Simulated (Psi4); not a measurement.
# SnH2ClO (SMILES [OH][SnH][Cl]): UB3LYP/def2-TZVPD (density fitting, core potential, sweep point 7)

Aim: the vertical electron affinity of SnH2ClO at UB3LYP/def2-TZVPD (density fitting, core potential, sweep point 7), from 2 runs. 

The results are computed with Psi4 1.11.

4 further runs of the same task are left out: 4 set aside as unsound or not needed.

### Step 1. The molecule

The species is SnH2ClO (5 atoms), meant as a doublet with charge 0. SMILES: `[OH][SnH][Cl]`. The coordinates come from a PBE0-D4/def2-TZVP relaxation. This is one conformer, not always the lowest.

Bond lengths: O1–Sn2 1.964 Å, Sn2–Cl3 2.353 Å, O1–H4 0.962 Å, Sn2–H5 1.737 Å. Angles: O1–Sn2–Cl3 105.0°, O1–Sn2–H5 104.0°, Cl3–Sn2–H5 108.1°, Sn2–O1–H4 113.5°.

### Step 2. A single-point energy at UB3LYP/def2-TZVPD (density fitting, core potential, sweep point 7)

File input.inp:

```
memory 1600 MB

molecule mol {
  0 2
  O     -1.283600     0.069700    -0.537300
  Sn     0.678700     0.118800    -0.475700
  Cl     1.263300    -1.237700     1.355600
  H     -1.653300    -0.790500    -0.318200
  H      1.044700     1.766200    -0.065800
  units angstrom
  symmetry c1
}

set {
  basis def2-TZVPD
  reference uks
  puream true
  scf_type df
  dft_radial_points 99
  dft_spherical_points 590
  d_convergence 1e-10
  e_convergence 1e-10
  maxiter 150
}

e, wfn = energy('b3lyp', return_wfn=True)
print_variables()
```

The run is started by

```console
psi4 -n 1 input.inp input.out
```

input.out (excerpt; [...] marks lines left out):

```text
[...]
    !!!  WARNING: ECP capability is in beta. Please check occupations closely.  !!!
[...]
  Running in c1 symmetry.
[...]
  Nuclear repulsion =  175.205929457982222
[...]
  Multiplicity = 2
[...]
  Nalpha       = 25
  Nbeta        = 24
[...]
    Number of basis functions: 160
[...]
   @DF-UKS iter   1:  -750.60590815146156   -9.04874e-01   6.80949e-03 DIIS/ADIIS
[...]
   @DF-UKS iter  20:  -751.10070756226878    6.82121e-13   6.33770e-11 DIIS
[...]
   @S^2 Observed:                7.544212347E-01
[...]
    Orbital Energies [Eh]
    ---------------------
    Alpha Occupied:
       1A   -101.511983     2A    -19.141054     3A     -9.444660
       4A     -7.204204     5A     -7.199079     6A     -7.198567
       7A     -5.134700     8A     -3.477267     9A     -3.474798
      10A     -3.472333    11A     -1.076578    12A     -1.062014
      13A     -1.058610    14A     -1.056031    15A     -1.055017
      16A     -0.975415    17A     -0.806092    18A     -0.542035
      19A     -0.457419    20A     -0.383246    21A     -0.362979
      22A     -0.349250    23A     -0.326861    24A     -0.320667
      25A     -0.244912
    Alpha Virtual:
[...]
  @DF-UKS Final Energy:  -751.10070756226878
   => Energetics <=
    Nuclear Repulsion Energy =            175.2059294579822222
    One-Electron Energy =               -1466.3367470256903289
    Two-Electron Energy =                 585.0866395359529406
    DFT Exchange-Correlation Energy =     -45.0565295305135365
    Empirical Dispersion Energy =           0.0000000000000000
    VV10 Nonlocal Energy =                  0.0000000000000000
    Total Energy =                       -751.1007075622687807
[...]
 Multipole Moments:
 ------------------------------------------------------------------------------------
     Multipole            Electronic (a.u.)      Nuclear  (a.u.)        Total (a.u.)
 ------------------------------------------------------------------------------------
 L = 1.  Multiply by 2.5417464519 to convert [e a0] to [Debye]
 Dipole X            :          7.8668377           -7.6774618            0.1893759
 Dipole Y            :         17.5699452          -17.4966484            0.0732968
 Dipole Z            :        -25.5522516           24.8941231           -0.6581284
 Magnitude           :                                                    0.6887443
[...]
```

It took 31 s on 1 thread of Intel Xeon 6975P-C (Granite Rapids), shared host; peak memory 1.4 GiB.

### Step 3. The singlet anion

File job.in:

```
memory 1600 MB

molecule {
  -1 1
  O     -1.283600     0.069700    -0.537300
  Sn     0.678700     0.118800    -0.475700
  Cl     1.263300    -1.237700     1.355600
  H     -1.653300    -0.790500    -0.318200
  H      1.044700     1.766200    -0.065800
  symmetry c1
}

set {
  basis                def2-TZVPD
  puream               true
  scf_type             df
  dft_radial_points    99
  dft_spherical_points 590
  d_convergence        1e-10
  e_convergence        1e-10
}

E, wfn = energy('b3lyp', return_wfn=True)
```

The run is started by

```console
psi4 job.in job.out -n 1
```

job.out (excerpt; [...] marks lines left out):

```text
[...]
    !!!  WARNING: ECP capability is in beta. Please check occupations closely.  !!!
[...]
  Running in c1 symmetry.
[...]
  Nuclear repulsion =  175.205929457982222
[...]
  Multiplicity = 1
[...]
  Nalpha       = 25
  Nbeta        = 25
[...]
    Number of basis functions: 160
[...]
   @DF-RKS iter   1:  -750.52638819282174   -8.25355e-01   7.51549e-03 DIIS/ADIIS
[...]
   @DF-RKS iter  17:  -751.18189594435512    1.13687e-12   4.89889e-11 DIIS
[...]
    Orbital Energies [Eh]
    ---------------------
    Doubly Occupied:
       1A   -101.312825     2A    -18.929162     3A     -9.246988
       4A     -7.004725     5A     -7.001833     6A     -7.001337
       7A     -4.888911     8A     -3.232544     9A     -3.228521
      10A     -3.225877    11A     -0.841199    12A     -0.818119
      13A     -0.811827    14A     -0.811409    15A     -0.808138
      16A     -0.759411    17A     -0.610408    18A     -0.326162
      19A     -0.248381    20A     -0.167663    21A     -0.157441
      22A     -0.149391    23A     -0.132857    24A     -0.127690
      25A     -0.005212
[...]
  @DF-RKS Final Energy:  -751.18189594435512
   => Energetics <=
    Nuclear Repulsion Energy =            175.2059294579822222
    One-Electron Energy =               -1476.9559660936870387
    Two-Electron Energy =                 595.8357106405563854
    DFT Exchange-Correlation Energy =     -45.2675699492066173
    Empirical Dispersion Energy =           0.0000000000000000
    VV10 Nonlocal Energy =                  0.0000000000000000
    Total Energy =                       -751.1818959443551194
[...]
 Multipole Moments:
 ------------------------------------------------------------------------------------
     Multipole            Electronic (a.u.)      Nuclear  (a.u.)        Total (a.u.)
 ------------------------------------------------------------------------------------
 L = 1.  Multiply by 2.5417464519 to convert [e a0] to [Debye]
 Dipole X            :          7.6203225           -7.6774618           -0.0571393
 Dipole Y            :         17.3820830          -17.4966484           -0.1145654
 Dipole Z            :        -25.0751374           24.8941231           -0.1810142
 Magnitude           :                                                    0.2217122
[...]
```

Run time: 17 s. Hardware: 1 thread of Intel Xeon 6975P-C (Granite Rapids), shared host; peak memory 1.4 GiB.

### Step 4. What came out

Level: UB3LYP/def2-TZVPD (density fitting, core potential, sweep point 7).

| quantity | value |
| --- | --- |
| doublet SnH2ClO: total energy | -751.10071 Eh |
| doublet SnH2ClO: dipole moment | 1.75 D |
| doublet SnH2ClO: HOMO energy (highest over α and β) | -6.66 eV |
| doublet SnH2ClO: LUMO energy (lowest over α and β) | -4.33 eV |
| doublet SnH2ClO: ⟨S²⟩ | 0.754 |
| singlet anion: total energy | -751.18190 Eh |
| singlet anion: HOMO energy | -0.14 eV |
| singlet anion: LUMO energy | 3.32 eV |
| singlet anion: HOMO–LUMO gap (to an unbound level, set by the basis) | 3.46 eV |
| vertical electron affinity (to the singlet anion) | 2.209 eV |

In words: At fixed nuclei the extra electron is bound by 2.21 eV (213 kJ/mol).
